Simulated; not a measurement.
Geometry optimisation, DFT PBE-D3(BJ), scalar-relativistic, plane waves, PAW.

Input:

```yaml
crystal:
  lattice:
    - [0.0, 5.722656, 5.722656]
    - [5.722656, 0.0, 5.722656]
    - [5.722656, 5.722656, 0.0]
  atoms:
    - { symbol: Th, position: [0.25, 0.25, 0.25] }
    - { symbol: S, position: [0.0, 0.0, 0.0] }
    - { symbol: Th, position: [0.25, 0.25, 0.74999999] }
    - { symbol: S, position: [0.0, 0.0, 0.5] }
    - { symbol: Th, position: [0.25, 0.74999999, 0.25] }
    - { symbol: S, position: [0.0, 0.5, 0.0] }
    - { symbol: Th, position: [0.25, 0.74999999, 0.74999999] }
    - { symbol: S, position: [0.0, 0.5, 0.5] }
    - { symbol: Th, position: [0.74999999, 0.25, 0.25] }
    - { symbol: S, position: [0.5, 0.0, 0.0] }
    - { symbol: Th, position: [0.74999999, 0.25, 0.74999999] }
    - { symbol: S, position: [0.5, 0.0, 0.5] }
    - { symbol: Th, position: [0.74999999, 0.74999999, 0.25] }
    - { symbol: S, position: [0.5, 0.5, 0.0] }
    - { symbol: Th, position: [0.74999999, 0.74999999, 0.74999999] }
    - { symbol: S, position: [0.5, 0.5, 0.5] }
    - { symbol: Li, position: [0.62860593, 1.1148918, 0.63171718], spin: 1.0 }
magnetization:
  spin_polarized: true
basis:
  ecutwfc: 420.0
kpoints:
  mp_grid: { grid: [2, 2, 2] }
hamiltonian:
  xc: pbe
  dispersion: d3bj
scf:
  occupations: { method: gaussian, width: 0.02 }
  lower_state_search: "off"
relax:
  f_tol: 0.03
  max_steps: 60
  adjacent_minimum: "off"
```

Command:

```bash
$ dft run input.yaml --threads 4 --pin off --max-ram 10240MiB --backend cpu --events-out ev --progress --plain --runs-dir out
```

Task: Where does it end, and by what steps?

Result: The run converged. Limits of this set-up: coarse k mesh. After 4 steps the energy has fallen by 1.304 eV; Th15 moved furthest, 0.23 Å.

| step | energy less start (eV) | largest force component (eV/Å) | accepted |
| --- | --- | --- | --- |
| 0 | 0.0000 | 1.639 | yes |
| 1 | -1.0259 | 0.411 | yes |
| 2 | -1.2682 | 0.284 | yes |
| 3 | -1.3029 | 0.031 | yes |
| 4 | -1.3036 | 0.007 | yes |

```xyz
17
Lattice="0.0000 5.7227 5.7227 5.7227 0.0000 5.7227 5.7227 5.7227 0.0000" Properties=species:S:1:pos:R:3
Th 2.827 2.898 2.826
S -0.070 0.073 -0.071
Th 5.851 5.597 2.730
S 2.937 2.788 -0.079
Th 5.755 2.898 5.754
S 2.929 0.073 2.928
Th 8.550 5.693 5.754
S 5.652 2.796 2.928
Th 2.731 5.597 5.850
S -0.078 2.788 2.936
Th 5.851 8.717 5.850
S 2.937 5.803 2.936
Th 5.755 5.693 8.549
S 2.929 2.796 5.651
Th 8.453 8.717 8.452
S 5.644 5.803 5.643
Li 10.014 7.157 10.012
```

Time of the run: 56 s on 4 threads of Intel(R) Xeon(R) Platinum 8488C (Sapphire Rapids), on a shared host, peak memory 1.5 GiB.
